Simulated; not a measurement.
# Cl2H6Si3: molecular dynamics, part 2 of 2

The plan is to follow the molecule's vibrations and see whether its bonds hold. The start is relaxed first. Runs: 40 steps of 3 fs at constant energy, with velocities drawn for 700 K; 40 steps of 2 fs at constant energy, with velocities drawn for 700 K. SMILES of the start: [SiH3][Si]([SiH3])(Cl)Cl.

RKS B3LYP-D4/STO-3G. Earlier steps stand in the parts before.

**7. What the atoms did**

One step in 3; energies are changes from step 0:

```
time (fs)  T (K)  potential energy change (meV/atom)  total energy change (meV/atom)
      0.0    700                                 0.0                            0.00
      6.0    476                                24.9                            1.18
     12.0    332                                39.5                            0.57
     18.0    414                                31.4                            1.16
     24.0    501                                21.6                            0.52
     30.0    505                                21.9                            1.35
     36.0    312                                41.9                            0.84
     42.0    247                                50.0                            2.10
     48.0    421                                30.3                            0.87
     54.0    407                                33.2                            2.22
     60.0    358                                37.3                            1.19
     66.0    281                                47.0                            2.63
     72.0    330                                40.9                            1.79
     78.0    436                                30.8                            2.87
     80.0    362                                41.0                            5.25
```

time (fs), T (K) and a bar:
```
      0.0        700 ##############################
      4.0        487 ###################
      6.0        476 ##################
     10.0        240 ######
     14.0        211 #####
     18.0        414 ###############
     20.0        309 ##########
     24.0        501 ####################
     28.0        475 ##################
     32.0        323 ###########
     34.0        321 ##########
     38.0        119 
     42.0        247 #######
     46.0        330 ###########
     48.0        421 ################
     52.0        425 ################
     56.0        266 ########
     60.0        358 ############
     62.0        215 #####
     66.0        281 ########
     70.0        288 #########
     74.0        280 ########
     76.0        436 ################
     80.0        362 #############
```

**8. Frames from the trajectory**

Positions (Å) and forces (eV/Å):

```xyz
11
time_fs=10.0 T=240 dE=0.5873
Si   -0.222    0.003    0.029    1.684   -2.006    1.614
Si    0.192   -0.013    2.318    0.876    1.314    0.446
H    -1.093   -0.140    2.940   -0.316    0.003    0.168
H     1.082   -0.981    3.013   -0.493    0.393   -1.008
H     0.728    1.359    2.626   -0.527   -1.261   -0.211
Cl    1.651    0.438   -0.869    0.202   -0.142   -0.223
Cl   -1.388    1.579   -0.427   -1.637    2.129   -0.446
Si   -1.090   -1.892   -0.840   -1.840    0.581    1.538
H    -2.450   -2.215   -0.263    1.475    0.321   -0.418
H    -1.251   -1.666   -2.212    0.091   -0.236   -1.312
H    -0.112   -2.815   -0.424    0.483   -1.094   -0.148
11
time_fs=20.0 T=309 dE=0.5146
Si   -0.212   -0.044    0.038    1.248   -0.486    1.338
Si    0.198   -0.023    2.314    1.135    1.268   -0.023
H    -1.090   -0.109    2.917   -0.427   -0.297    0.401
H     1.138   -1.060    2.857   -0.833    0.858   -0.638
H     0.680    1.385    2.590   -0.263   -1.571   -0.156
Cl    1.631    0.485   -0.855    0.429   -0.305   -0.286
Cl   -1.359    1.587   -0.452   -1.233    1.281   -0.207
Si   -1.117   -1.888   -0.822   -1.699   -1.173    1.255
H    -2.459   -2.249   -0.179    1.589    0.668   -0.877
H    -1.140   -1.897   -2.221   -0.421    0.322   -1.265
H    -0.220   -2.946   -0.532    0.474   -0.566    0.458
11
time_fs=30.0 T=505 dE=0.2414
Si   -0.164   -0.106    0.088   -0.721    1.765   -0.825
Si    0.186   -0.015    2.296    1.095   -0.042    0.293
H    -1.026   -0.263    3.012   -0.312   -0.021    0.224
H     1.122   -1.119    2.497   -0.245    0.359    0.271
H     0.804    1.264    2.667   -0.314   -0.551   -0.109
Cl    1.621    0.523   -0.848    0.562   -0.423   -0.152
Cl   -1.361    1.627   -0.481   -0.021   -0.714    0.353
Si   -1.134   -1.922   -0.820   -1.056   -0.920    0.469
H    -2.471   -2.063   -0.177    0.958    0.175   -0.486
H    -1.284   -1.917   -2.252    0.031    0.266   -0.084
H    -0.364   -3.097   -0.468    0.024    0.107    0.045
11
time_fs=40.0 T=189 dE=0.6221
Si   -0.137   -0.115    0.112   -1.577    1.633   -2.095
Si    0.183   -0.016    2.289   -0.303   -1.070    0.775
H    -0.942   -0.384    3.115   -0.215    0.245   -0.180
H     1.089   -1.092    2.407    0.696   -0.756    0.355
H     0.860    1.114    2.762    0.345    1.201    0.282
Cl    1.627    0.550   -0.846    0.532   -0.453   -0.022
Cl   -1.366    1.651   -0.501    0.355   -1.324    0.551
Si   -1.156   -1.978   -0.821    0.985    0.861   -0.361
H    -2.420   -1.847   -0.220   -1.002   -0.311    0.569
H    -1.401   -1.728   -2.259    0.555   -0.542    0.717
H    -0.471   -3.200   -0.360   -0.371    0.516   -0.593
11
time_fs=50.0 T=322 dE=0.5090
Si   -0.159   -0.072    0.073   -0.558    0.279   -0.399
Si    0.206   -0.043    2.320   -2.021   -0.820   -0.330
H    -1.027   -0.315    3.075    0.494    0.090   -0.455
H     1.113   -1.079    2.558    0.847   -1.000    0.300
H     0.750    1.144    2.767    0.723    1.657    0.472
Cl    1.647    0.565   -0.844    0.289   -0.482   -0.059
Cl   -1.364    1.641   -0.508   -0.025   -0.757    0.354
Si   -1.183   -1.994   -0.803    3.028    0.168   -2.086
H    -2.412   -1.931   -0.219   -2.403   -0.022    0.812
H    -1.197   -1.844   -2.291   -0.280   -0.074    1.229
H    -0.587   -3.322   -0.534   -0.094    0.961    0.161
11
time_fs=60.0 T=358 dE=0.4104
Si   -0.199   -0.021    0.020    1.092   -1.454    1.437
Si    0.230   -0.072    2.355   -1.897    0.168   -1.281
H    -1.123   -0.260    2.925    0.891   -0.102   -0.083
H     1.148   -1.095    2.787    0.052   -0.065   -0.080
H     0.647    1.247    2.697    0.382    0.346    0.295
Cl    1.674    0.567   -0.845   -0.132   -0.526   -0.100
Cl   -1.363    1.613   -0.505   -0.908    0.701   -0.077
Si   -1.195   -1.981   -0.787    1.474    0.084   -1.496
H    -2.527   -2.114   -0.351   -0.922    0.154    0.491
H    -1.205   -1.951   -2.259   -0.054    0.131    0.657
H    -0.502   -3.223   -0.452    0.022    0.563    0.237
11
time_fs=70.0 T=288 dE=0.5096
Si   -0.206   -0.013    0.011    1.185   -1.135    1.238
Si    0.226   -0.083    2.347   -0.127    0.579   -0.124
H    -1.079   -0.358    2.955    0.441    0.195   -0.099
H     1.165   -1.097    2.895   -0.521    0.570   -0.786
H     0.706    1.268    2.747   -0.387   -0.962   -0.195
Cl    1.698    0.554   -0.847   -0.465   -0.535    0.023
Cl   -1.385    1.602   -0.504   -0.896    1.025   -0.085
Si   -1.193   -1.955   -0.787   -0.836    1.136    0.624
H    -2.610   -2.128   -0.357    1.158    0.237    0.040
H    -1.243   -1.954   -2.213    0.366   -0.270   -0.468
H    -0.323   -2.890   -0.154    0.082   -0.840   -0.167
11
time_fs=80.0 T=362 dE=0.4510
Si   -0.174   -0.040    0.041    0.118    0.987   -0.123
Si    0.200   -0.080    2.310    1.843    0.543    0.540
H    -0.981   -0.389    3.044   -0.549   -0.178    0.104
H     1.214   -1.145    2.597   -0.856    0.848   -0.321
H     0.735    1.223    2.852   -0.514   -1.208   -0.721
Cl    1.710    0.527   -0.849   -0.500   -0.469    0.165
Cl   -1.428    1.615   -0.504    0.084   -0.192    0.247
Si   -1.172   -1.908   -0.785   -1.203    0.210    2.381
H    -2.548   -2.011   -0.107    1.635    0.192   -1.263
H    -1.056   -2.121   -2.164   -0.325    0.053   -1.267
H    -0.353   -2.882   -0.161    0.268   -0.785    0.260
```

On run 2: The temperature starts at 700 K and averages 314 K in the second half, where it ranges from 178 to 436 K. About half is expected from a start at a minimum: kinetic energy passes into potential energy until both shares match. The total energy strays from its start by at most 6.67 meV/atom, 18 % of the mean kinetic energy, which is poor: the step of 2 fs is too long for the fastest motion. The bonding pattern survives the run.

**9. Summary of results**

The summary covers parts 1 to 2.

| quantity | value |
| --- | --- |
| relaxation of the start | 18 moves, 0.170 eV lower |
| run 1: length | 40 steps of 3 fs |
| run 1: temperature, first and last step | 700 and 6392 K |
| run 1: temperature, second half | mean 6388 K, from 6245 to 6668 K |
| run 1: potential energy, second half | +793 meV/atom from this run's first step |
| run 1: largest change of the total energy | 1442.05 meV/atom |
| run 1: bonds formed or broken | 1 |
| run 2: length | 40 steps of 2 fs |
| run 2: temperature, first and last step | 700 and 362 K |
| run 2: temperature, second half | mean 314 K, from 178 to 436 K |
| run 2: potential energy, second half | +44 meV/atom from this run's first step |
| run 2: largest change of the total energy | 6.67 meV/atom |
| run 2: bonds formed or broken | 0 |

**Reading.** Mean temperatures of the second halves: none that means anything (unstable run), 314 K. Bonds changed in run 1 (an artefact of the unstable or too long step). 80 fs on 11 atoms is far too short and small for converged averages. The nuclei move classically, without zero-point motion, which matters most for hydrogen. In so small a basis the energies are only a sketch.

Wall time of the runs with 11 atoms in the input: B3LYP-D4/STO-3G relaxation, 50 s; B3LYP-D4/STO-3G dynamics (2 runs), 96 to 99 s each. They ran on one thread of Intel Xeon Platinum 8488C (Sapphire Rapids). Launch command: `dft run input.yaml --threads 1 --pin off --max-ram 2048MiB --backend cpu --events-out ev --progress --plain --runs-dir out`. The times give a sense of scale, and aren't a controlled comparison. The hosts were shared with other jobs. The program was a development build.
